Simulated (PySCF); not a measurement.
# FeH₁₀O₆ (+2): ligand-field states, spin distribution, part 2 of 3

PySCF 2.14.0. Atoms count from 0. The steps go on from the part before.

### 5 Spin distribution: unrestricted DFT, spin states

The job: settings as JSON, then the geometry in Å.

```
{"job": {"kind": "spin", "xc": "TPSSh"}, "charge": 2, "metal": "Fe", "open_shell": "d4"}
Fe     0.000000     0.000000     0.000000
O      0.004591     0.012633     1.578684
O      0.005323     0.056140    -2.025258
H      0.783940    -0.254178    -2.513978
H     -0.783796    -0.232180    -2.510756
O      2.052062    -0.036722    -0.258083
H      2.513068     0.793748    -0.053689
H      2.516196    -0.721479     0.251074
O     -2.047901    -0.026941    -0.258129
H     -2.490670     0.804884    -0.021513
H     -2.510080    -0.719924     0.241445
O     -0.056762     2.004820    -0.148246
H      0.224178     2.585909     0.576002
H      0.196050     2.420982    -0.988015
O     -0.047461    -2.014172    -0.108968
H      0.202440    -2.559576     0.653482
H      0.224195    -2.487385    -0.911486
```

Level: unrestricted DFT energies of the spin multiplicities at one geometry, beside CASSCF and NEVPT2 of the metal shell.

Standard output:

```text
multiplicity 5
final grid: 134224 points
cycle   1  E = -1729.1718834924  dE =  5.235e-01  |g| = 1.581e+00  |ddm| = 8.324e-01
cycle   2  E = -1716.7524048598  dE =  1.242e+01  |g| = 4.525e+00  |ddm| = 5.476e+00
cycle   3  E = -1726.8430433495  dE = -1.009e+01  |g| = 3.390e+00  |ddm| = 5.625e+00
cycle   4  E = -1723.0218835258  dE =  3.821e+00  |g| = 4.511e+00  |ddm| = 1.643e+00
cycle   5  E = -1728.0752087266  dE = -5.053e+00  |g| = 2.569e+00  |ddm| = 1.510e+00
cycle   6  E = -1728.0495855629  dE =  2.562e-02  |g| = 2.597e+00  |ddm| = 5.822e-02
cycle   7  E = -1729.0511848279  dE = -1.002e+00  |g| = 1.714e+00  |ddm| = 7.225e-01
cycle   8  E = -1729.0392773205  dE =  1.191e-02  |g| = 1.741e+00  |ddm| = 2.807e-01
cycle   9  E = -1729.1217916410  dE = -8.251e-02  |g| = 1.629e+00  |ddm| = 1.024e-01
cycle  10  E = -1729.3356947454  dE = -2.139e-01  |g| = 1.288e+00  |ddm| = 4.856e-01
cycle  11  E = -1729.6286573013  dE = -2.930e-01  |g| = 7.173e-01  |ddm| = 7.242e-01
cycle  12  E = -1729.7756743081  dE = -1.470e-01  |g| = 9.449e-02  |ddm| = 3.423e-01
cycle  13  E = -1729.7771915082  dE = -1.517e-03  |g| = 7.457e-02  |ddm| = 7.816e-02
cycle  14  E = -1729.7787728513  dE = -1.581e-03  |g| = 2.708e-02  |ddm| = 3.905e-02
cycle  15  E = -1729.7790341345  dE = -2.613e-04  |g| = 7.160e-03  |ddm| = 1.698e-02
cycle  16  E = -1729.7790919114  dE = -5.778e-05  |g| = 4.136e-03  |ddm| = 1.515e-02
cycle  17  E = -1729.7791010057  dE = -9.094e-06  |g| = 3.412e-03  |ddm| = 6.151e-03
cycle  18  E = -1729.7791052719  dE = -4.266e-06  |g| = 1.234e-03  |ddm| = 2.254e-03
cycle  19  E = -1729.7791063047  dE = -1.033e-06  |g| = 5.730e-04  |ddm| = 1.975e-03
cycle  20  E = -1729.7791064093  dE = -1.046e-07  |g| = 6.860e-04  |ddm| = 8.100e-04
converged SCF energy = -1729.7791064093
multiplicity 1
final grid: 134224 points
cycle   1  E = -1728.1785225924  dE =  1.255e+00  |g| = 2.018e+00  |ddm| = 2.167e+00
cycle   2  E = -1713.1677496318  dE =  1.501e+01  |g| = 7.088e+00  |ddm| = 3.159e+00
cycle   3  E = -1723.3182050071  dE = -1.015e+01  |g| = 4.194e+00  |ddm| = 1.868e+00
cycle   4  E = -1727.7183542583  dE = -4.400e+00  |g| = 2.576e+00  |ddm| = 8.842e-01
cycle   5  E = -1728.2682236899  dE = -5.499e-01  |g| = 2.195e+00  |ddm| = 2.413e-01
cycle   6  E = -1729.6717594098  dE = -1.404e+00  |g| = 3.174e-01  |ddm| = 1.373e+00
cycle   7  E = -1729.6298607821  dE =  4.190e-02  |g| = 4.643e-01  |ddm| = 5.593e-01
cycle   8  E = -1729.7078811260  dE = -7.802e-02  |g| = 1.382e-01  |ddm| = 2.680e-01
cycle   9  E = -1729.7110292295  dE = -3.148e-03  |g| = 9.723e-02  |ddm| = 1.031e-01
cycle  10  E = -1729.7150414157  dE = -4.012e-03  |g| = 4.224e-02  |ddm| = 1.076e-01
cycle  11  E = -1729.7160634060  dE = -1.022e-03  |g| = 9.033e-03  |ddm| = 5.291e-02
cycle  12  E = -1729.7164716685  dE = -4.083e-04  |g| = 7.276e-03  |ddm| = 4.817e-02
cycle  13  E = -1729.7168479865  dE = -3.763e-04  |g| = 5.268e-03  |ddm| = 5.703e-02
cycle  14  E = -1729.7172051170  dE = -3.571e-04  |g| = 3.222e-03  |ddm| = 8.152e-02
cycle  15  E = -1729.7173326606  dE = -1.275e-04  |g| = 2.080e-03  |ddm| = 5.794e-02
cycle  16  E = -1729.7173606405  dE = -2.798e-05  |g| = 1.680e-03  |ddm| = 2.706e-02
cycle  17  E = -1729.7173732456  dE = -1.261e-05  |g| = 2.460e-03  |ddm| = 2.291e-02
cycle  18  E = -1729.7173798263  dE = -6.581e-06  |g| = 1.269e-03  |ddm| = 9.878e-03
cycle  19  E = -1729.7173827892  dE = -2.963e-06  |g| = 1.032e-03  |ddm| = 9.165e-03
cycle  20  E = -1729.7173863235  dE = -3.534e-06  |g| = 1.064e-03  |ddm| = 7.124e-03
cycle  21  E = -1729.7173933622  dE = -7.039e-06  |g| = 5.425e-04  |ddm| = 2.033e-02
cycle  22  E = -1729.7173967775  dE = -3.415e-06  |g| = 3.815e-04  |ddm| = 1.838e-02
cycle  23  E = -1729.7173971344  dE = -3.569e-07  |g| = 3.025e-04  |ddm| = 4.300e-03
converged SCF energy = -1729.7173971344
```

Wall time 2.8 min (1 thread of Intel Xeon, shared host); peak memory 1.1 GiB.

### 6 Spin distribution: unrestricted DFT, spin states

The job, as its differences from that of step 5:

```diff
@@ -1,2 +1,2 @@
-{"job": {"kind": "spin", "xc": "TPSSh"}, "charge": 2, "metal": "Fe", "open_shell": "d4"}
+{"job": {"kind": "spin", "xc": "B3LYP"}, "charge": 2, "metal": "Fe", "open_shell": "d4"}
 Fe     0.000000     0.000000     0.000000
```

Level: unrestricted DFT energies of the spin multiplicities at one geometry, beside CASSCF and NEVPT2 of the metal shell.

Standard output:

```text
multiplicity 5
final grid: 134224 points
cycle   1  E = -1729.4544140613  dE =  2.687e-01  |g| = 1.207e+00  |ddm| = 7.286e-01
cycle   2  E = -1720.9037660577  dE =  8.551e+00  |g| = 4.188e+00  |ddm| = 4.530e+00
cycle   3  E = -1729.4331509323  dE = -8.529e+00  |g| = 1.193e+00  |ddm| = 4.530e+00
cycle   4  E = -1729.4736353890  dE = -4.048e-02  |g| = 1.128e+00  |ddm| = 1.801e-01
cycle   5  E = -1729.7411489085  dE = -2.675e-01  |g| = 4.446e-01  |ddm| = 3.661e-01
cycle   6  E = -1729.7913160830  dE = -5.017e-02  |g| = 1.939e-01  |ddm| = 2.508e-01
cycle   7  E = -1729.8033500607  dE = -1.203e-02  |g| = 7.628e-02  |ddm| = 1.214e-01
cycle   8  E = -1729.8054299676  dE = -2.080e-03  |g| = 5.999e-02  |ddm| = 7.310e-02
cycle   9  E = -1729.8068231064  dE = -1.393e-03  |g| = 2.578e-02  |ddm| = 4.871e-02
cycle  10  E = -1729.8072100876  dE = -3.870e-04  |g| = 5.310e-03  |ddm| = 2.822e-02
cycle  11  E = -1729.8073060543  dE = -9.597e-05  |g| = 3.516e-03  |ddm| = 1.752e-02
cycle  12  E = -1729.8073577225  dE = -5.167e-05  |g| = 1.883e-03  |ddm| = 2.119e-02
cycle  13  E = -1729.8073602223  dE = -2.500e-06  |g| = 9.109e-04  |ddm| = 2.941e-03
cycle  14  E = -1729.8073608958  dE = -6.735e-07  |g| = 6.700e-04  |ddm| = 2.665e-03
converged SCF energy = -1729.8073608958
multiplicity 1
final grid: 134224 points
cycle   1  E = -1728.4996582443  dE =  9.613e-01  |g| = 1.945e+00  |ddm| = 1.779e+00
cycle   2  E = -1714.1238533557  dE =  1.438e+01  |g| = 6.931e+00  |ddm| = 2.920e+00
cycle   3  E = -1724.9804129342  dE = -1.086e+01  |g| = 3.821e+00  |ddm| = 1.716e+00
cycle   4  E = -1729.6969534433  dE = -4.717e+00  |g| = 4.134e-01  |ddm| = 1.685e+00
cycle   5  E = -1729.6922607581  dE =  4.693e-03  |g| = 3.883e-01  |ddm| = 1.851e-01
cycle   6  E = -1729.7255808015  dE = -3.332e-02  |g| = 2.121e-01  |ddm| = 1.134e-01
cycle   7  E = -1729.7366990754  dE = -1.112e-02  |g| = 7.475e-02  |ddm| = 1.092e-01
cycle   8  E = -1729.7381039938  dE = -1.405e-03  |g| = 2.122e-02  |ddm| = 3.703e-02
cycle   9  E = -1729.7382798959  dE = -1.759e-04  |g| = 8.087e-03  |ddm| = 1.747e-02
cycle  10  E = -1729.7383245178  dE = -4.462e-05  |g| = 2.537e-03  |ddm| = 1.013e-02
cycle  11  E = -1729.7383442870  dE = -1.977e-05  |g| = 1.569e-03  |ddm| = 7.479e-03
cycle  12  E = -1729.7383924763  dE = -4.819e-05  |g| = 9.523e-04  |ddm| = 2.480e-02
cycle  13  E = -1729.7384186987  dE = -2.622e-05  |g| = 7.519e-04  |ddm| = 2.734e-02
cycle  14  E = -1729.7384209954  dE = -2.297e-06  |g| = 3.551e-04  |ddm| = 6.596e-03
cycle  15  E = -1729.7384215007  dE = -5.053e-07  |g| = 1.988e-04  |ddm| = 3.005e-03
converged SCF energy = -1729.7384215007
```

Wall time 79 s (1 thread of Intel Xeon, shared host); peak memory 1.1 GiB.

### 7 Spin distribution: unrestricted DFT, spin states

The job, as its differences from that of step 6:

```diff
@@ -1,2 +1,2 @@
-{"job": {"kind": "spin", "xc": "B3LYP"}, "charge": 2, "metal": "Fe", "open_shell": "d4"}
+{"job": {"kind": "spin", "xc": "PBE0"}, "charge": 2, "metal": "Fe", "open_shell": "d4"}
 Fe     0.000000     0.000000     0.000000
```

Level: unrestricted DFT energies of the spin multiplicities at one geometry, beside CASSCF and NEVPT2 of the metal shell.

Standard output:

```text
multiplicity 5
final grid: 134224 points
cycle   1  E = -1728.8082450810  dE =  1.842e-01  |g| = 1.017e+00  |ddm| = 6.259e-01
cycle   2  E = -1726.9407485685  dE =  1.867e+00  |g| = 2.661e+00  |ddm| = 1.580e+00
cycle   3  E = -1729.0587153780  dE = -2.118e+00  |g| = 7.201e-02  |ddm| = 1.282e+00
cycle   4  E = -1729.0553043759  dE =  3.411e-03  |g| = 1.293e-01  |ddm| = 1.226e-01
cycle   5  E = -1729.0613081081  dE = -6.004e-03  |g| = 1.701e-02  |ddm| = 7.256e-02
cycle   6  E = -1729.0614790466  dE = -1.709e-04  |g| = 1.412e-02  |ddm| = 1.648e-02
cycle   7  E = -1729.0616541032  dE = -1.751e-04  |g| = 8.144e-03  |ddm| = 1.746e-02
cycle   8  E = -1729.0618214216  dE = -1.673e-04  |g| = 5.045e-03  |ddm| = 3.035e-02
cycle   9  E = -1729.0618649770  dE = -4.356e-05  |g| = 2.532e-03  |ddm| = 1.563e-02
cycle  10  E = -1729.0618654138  dE = -4.368e-07  |g| = 3.098e-03  |ddm| = 2.600e-03
cycle  11  E = -1729.0618768802  dE = -1.147e-05  |g| = 5.004e-04  |ddm| = 1.138e-02
cycle  12  E = -1729.0618770524  dE = -1.722e-07  |g| = 1.367e-04  |ddm| = 9.135e-04
converged SCF energy = -1729.0618770524
multiplicity 1
final grid: 134224 points
cycle   1  E = -1727.8382875536  dE =  8.817e-01  |g| = 1.878e+00  |ddm| = 1.702e+00
cycle   2  E = -1714.0131071178  dE =  1.383e+01  |g| = 6.771e+00  |ddm| = 2.833e+00
cycle   3  E = -1725.2765665314  dE = -1.126e+01  |g| = 3.468e+00  |ddm| = 1.714e+00
cycle   4  E = -1728.9541266550  dE = -3.678e+00  |g| = 2.932e-01  |ddm| = 1.537e+00
cycle   5  E = -1728.9460070738  dE =  8.120e-03  |g| = 3.150e-01  |ddm| = 1.900e-01
cycle   6  E = -1728.9721714439  dE = -2.616e-02  |g| = 1.360e-01  |ddm| = 1.130e-01
cycle   7  E = -1728.9775592739  dE = -5.388e-03  |g| = 5.098e-02  |ddm| = 1.058e-01
cycle   8  E = -1728.9784538566  dE = -8.946e-04  |g| = 9.362e-03  |ddm| = 3.002e-02
cycle   9  E = -1728.9786710336  dE = -2.172e-04  |g| = 6.927e-03  |ddm| = 2.524e-02
cycle  10  E = -1728.9789208563  dE = -2.498e-04  |g| = 4.492e-03  |ddm| = 3.389e-02
cycle  11  E = -1728.9791474117  dE = -2.266e-04  |g| = 3.347e-03  |ddm| = 3.896e-02
cycle  12  E = -1728.9792952213  dE = -1.478e-04  |g| = 2.469e-03  |ddm| = 3.305e-02
cycle  13  E = -1728.9794514372  dE = -1.562e-04  |g| = 2.415e-03  |ddm| = 5.825e-02
cycle  14  E = -1728.9794792215  dE = -2.778e-05  |g| = 1.263e-03  |ddm| = 2.165e-02
cycle  15  E = -1728.9794874226  dE = -8.201e-06  |g| = 1.447e-03  |ddm| = 7.522e-03
cycle  16  E = -1728.9794923408  dE = -4.918e-06  |g| = 7.384e-04  |ddm| = 5.434e-03
cycle  17  E = -1728.9794968165  dE = -4.476e-06  |g| = 7.378e-04  |ddm| = 4.290e-03
cycle  18  E = -1728.9795017421  dE = -4.926e-06  |g| = 7.222e-04  |ddm| = 4.680e-03
cycle  19  E = -1728.9794995174  dE =  2.225e-06  |g| = 7.242e-04  |ddm| = 2.129e-03
cycle  20  E = -1728.9794940710  dE =  5.446e-06  |g| = 7.150e-04  |ddm| = 5.497e-03
cycle  21  E = -1728.9794853111  dE =  8.760e-06  |g| = 6.847e-04  |ddm| = 9.597e-03
cycle  22  E = -1728.9794720132  dE =  1.330e-05  |g| = 6.464e-04  |ddm| = 1.429e-02
cycle  23  E = -1728.9794598682  dE =  1.214e-05  |g| = 6.419e-04  |ddm| = 1.414e-02
cycle  24  E = -1728.9794188427  dE =  4.103e-05  |g| = 1.435e-03  |ddm| = 6.658e-02
cycle  25  E = -1728.9794172042  dE =  1.638e-06  |g| = 4.790e-04  |ddm| = 6.103e-03
cycle  26  E = -1728.9794146036  dE =  2.601e-06  |g| = 3.911e-04  |ddm| = 7.351e-03
cycle  27  E = -1728.9794090204  dE =  5.583e-06  |g| = 4.140e-04  |ddm| = 1.894e-02
cycle  28  E = -1728.9794057564  dE =  3.264e-06  |g| = 1.984e-04  |ddm| = 2.037e-02
cycle  29  E = -1728.9794049894  dE =  7.670e-07  |g| = 1.622e-04  |ddm| = 9.451e-03
converged SCF energy = -1728.9794049894
```

Wall time 96 s (1 thread of Intel Xeon, shared host); peak memory 1.1 GiB.

### 8 Ligand-field states: state-averaged CASSCF (basis x2c-TZVPall) in water

The job, as its differences from that of step 7:

```diff
@@ -1,2 +1,2 @@
-{"job": {"kind": "spin", "xc": "PBE0"}, "charge": 2, "metal": "Fe", "open_shell": "d4"}
+{"job": {"kind": "lf", "basis": "x2c-TZVPall", "nevpt": true, "solvent": "water"}, "charge": 2, "metal": "Fe", "open_shell": "d4"}
 Fe     0.000000     0.000000     0.000000
```

Level: state-averaged CASSCF of the metal d shell, SC-NEVPT2 on the averaged canonical orbitals, state-interaction spin-orbit coupling.

Standard output:

```text
basis functions 294, electrons 82, active (4e, 5o)
stage 1: DIIS on the effective Fock matrix, level shift 0.30
cycle   1  E = -1724.4079708420  dE = -1.724e+03  max|g| = 1.008e+00
cycle   2  E = -1722.5973284576  dE =  1.811e+00  max|g| = 2.310e+00
cycle   3  E = -1724.5893976682  dE = -1.992e+00  max|g| = 1.611e+00
cycle   4  E = -1724.2535138946  dE =  3.359e-01  max|g| = 9.945e-01
cycle   5  E = -1724.6347306731  dE = -3.812e-01  max|g| = 1.166e+00
cycle   6  E = -1724.7620466799  dE = -1.273e-01  max|g| = 1.015e+00
cycle   7  E = -1725.0748746420  dE = -3.128e-01  max|g| = 7.656e-01
cycle   8  E = -1725.7094624824  dE = -6.346e-01  max|g| = 5.193e-01
cycle   9  E = -1726.1858647475  dE = -4.764e-01  max|g| = 1.493e-01
cycle  10  E = -1726.2219559042  dE = -3.609e-02  max|g| = 1.878e-01
cycle  11  E = -1726.1426102401  dE =  7.935e-02  max|g| = 2.754e-01
...
cycle  30  E = -1726.3022422272  dE = -4.584e-06  max|g| = 6.851e-04
cycle  31  E = -1726.3022458617  dE = -3.635e-06  max|g| = 5.613e-04
cycle  32  E = -1726.3022478953  dE = -2.034e-06  max|g| = 6.957e-04
cycle  33  E = -1726.3022491609  dE = -1.266e-06  max|g| = 6.397e-04
cycle  34  E = -1726.3022498591  dE = -6.982e-07  max|g| = 4.322e-04
cycle  35  E = -1726.3022504003  dE = -5.412e-07  max|g| = 1.968e-04
cycle  36  E = -1726.3022505510  dE = -1.507e-07  max|g| = 1.574e-04
cycle  37  E = -1726.3022506010  dE = -5.005e-08  max|g| = 6.322e-05
cycle  38  E = -1726.3022506200  dE = -1.895e-08  max|g| = 4.505e-05
cycle  39  E = -1726.3022506270  dE = -6.985e-09  max|g| = 2.299e-05
cycle  40  E = -1726.3022506288  dE = -1.860e-09  max|g| = 9.542e-06
converged average energy = -1726.3022506288

 mult deg   label        CASSCF/cm-1   NEVPT2/cm-1
   5   1   5Eg                 0.0           0.0
   3   1   3T1g            25951.9         527.9
   3   1   3T1g            26617.2        5781.2
   3   1   3T1g            13053.6        6974.1
   5   1   5T2g            17318.8       11285.7
   5   1   5T2g            17327.0       11309.3
   1   1   1T2g            34790.7       12252.9
   1   1   1T2g            35255.3       13324.2
   3   1   3T1g            32634.1       14329.9
   1   1   1T2g            21310.9       15016.0
   3   1   3T1g            29475.7       15159.0
   1   1   1Eg            100367.7       15302.1
   1   1   1Eg             21744.9       15741.5
   3   1   3T1g            33273.1       16094.1
   3   1   3T2g            20682.2       17407.8
   3   1   3Eg             20885.0       17494.1
   1   1   1T2g            44578.2       17892.6
   3   1   3T1g            29064.0       18590.7
   3   1   3Eg             20017.2       18894.1
   3   1   3Eg             23043.8       19074.5
   3   1   3T2g            49109.0       19661.1
   1   1   1A1g            27547.9       19683.3
   3   1   3T1g            27095.8       22436.3
   3   1   3Eg             41560.0       23755.8
   3   1   3T2g            38026.8       24138.5
   1   1   1T2g            44776.7       24255.7
   1   1   1Eg             33069.0       24454.5
   3   1   3T2g            35529.9       24744.4
   1   1   1T2g            39301.0       25514.1
   3   1   3T2g            36274.5       25668.3
   1   1   1T2g            29837.2       26196.7
   1   1   1A2g            30933.2       26318.5
   1   1   1T2g            39638.4       27222.5
   3   1   3T2g            37114.3       28121.1
   1   1   1T2g            44301.9       28358.5
   3   1   3Eg             45686.5       28468.3
   1   1   1T1g            45152.8       28522.8
   1   1   1Eg             63909.0       28685.9
   5   1   5Eg             24409.9       29987.4
   3   1   3T1g            43486.9       30353.8
   3   1   3T1g            43992.9       30541.1
   1   1   1T1g            36822.7       32838.1
   3   1   3T1g            39891.0       33778.0
   3   1   3T2g            39679.4       33814.3
   3   1   3T1g            35695.3       34080.4
   3   1   3Eg             51302.3       34212.2
   1   1   1Eg             51720.4       35501.5
   1   1   1T2g            44930.8       35521.5
   3   1   3T2g            47853.2       36280.0
   3   1   3T2g            47692.8       36406.6
   1   1   1Eg             62944.5       37665.8
   1   1   1T2g            46673.7       38211.9
   1   1   1T2g            46461.4       38648.3
   1   1   1T2g            61959.5       39322.7
   1   1   1A1g            48791.6       41159.5
   1   1   1Eg             43217.9       42405.9
   3   1   3T2g            71295.7       43019.4
   3   1   3Eg             44708.6       43888.9
   3   1   3T1g            45656.2       43965.1
   1   1   1Eg             57411.3       44292.0

spin-orbit levels / cm-1
      0.00  x1  5Eg 0.92 3T1g 0.08
      1.28  x1  5Eg 0.93 3T1g 0.06
     21.47  x1  5Eg 0.92 3T1g 0.08
     37.52  x1  5Eg 0.99
     40.94  x1  5Eg 0.98
    636.40  x1  3T1g 0.93 5Eg 0.06
    650.43  x1  3T1g 0.92 5Eg 0.08
    664.86  x1  3T1g 0.91 5Eg 0.09
   5840.53  x1  3T1g 0.99
   5858.09  x1  3T1g 1.00
   5859.73  x1  3T1g 0.99
   7051.65  x1  3T1g 0.98
   7055.21  x1  3T1g 0.98
   7064.19  x1  3T1g 0.99
  11180.10  x1  5T2g 0.53 5T2g 0.47
  11180.14  x1  5T2g 0.53 5T2g 0.47
  11244.87  x1  5T2g 0.59 5T2g 0.40
  11250.54  x1  5T2g 0.59 5T2g 0.40
  11313.09  x1  5T2g 0.94 5T2g 0.04
  11359.51  x1  5T2g 0.95 5T2g 0.05
  11436.64  x1  5T2g 0.59 5T2g 0.40
  11436.86  x1  5T2g 0.59 5T2g 0.39
  11540.64  x1  5T2g 0.53 5T2g 0.46
  11541.27  x1  5T2g 0.53 5T2g 0.46
  12318.37  x1  1T2g 0.98
  13374.70  x1  1T2g 0.99
  14361.40  x1  3T1g 0.96
  14362.73  x1  3T1g 0.92 1T2g 0.06
  14422.76  x1  3T1g 0.98
  14988.03  x1  1T2g 0.68 3T1g 0.24 3T1g 0.06
```

It took 73 s on 1 thread of Intel Xeon, shared host; peak memory 1.3 GiB.

Warnings kept with the result: strongly covalent, metal-shell active space is small for this complex.

Key values:

| quantity | value |
| --- | --- |
| spin-orbit constant ζ | 390 cm⁻¹ |

Powder susceptibility:

| T (K) | χT (cm³ K/mol) | μ(eff) |
| --- | --- | --- |
| 2 | 1.785 | 3.78 |
| 20 | 2.560 | 4.53 |
| 100 | 2.809 | 4.74 |
| 300 | 2.801 | 4.73 |

(Part 2 of 3 ends here.)
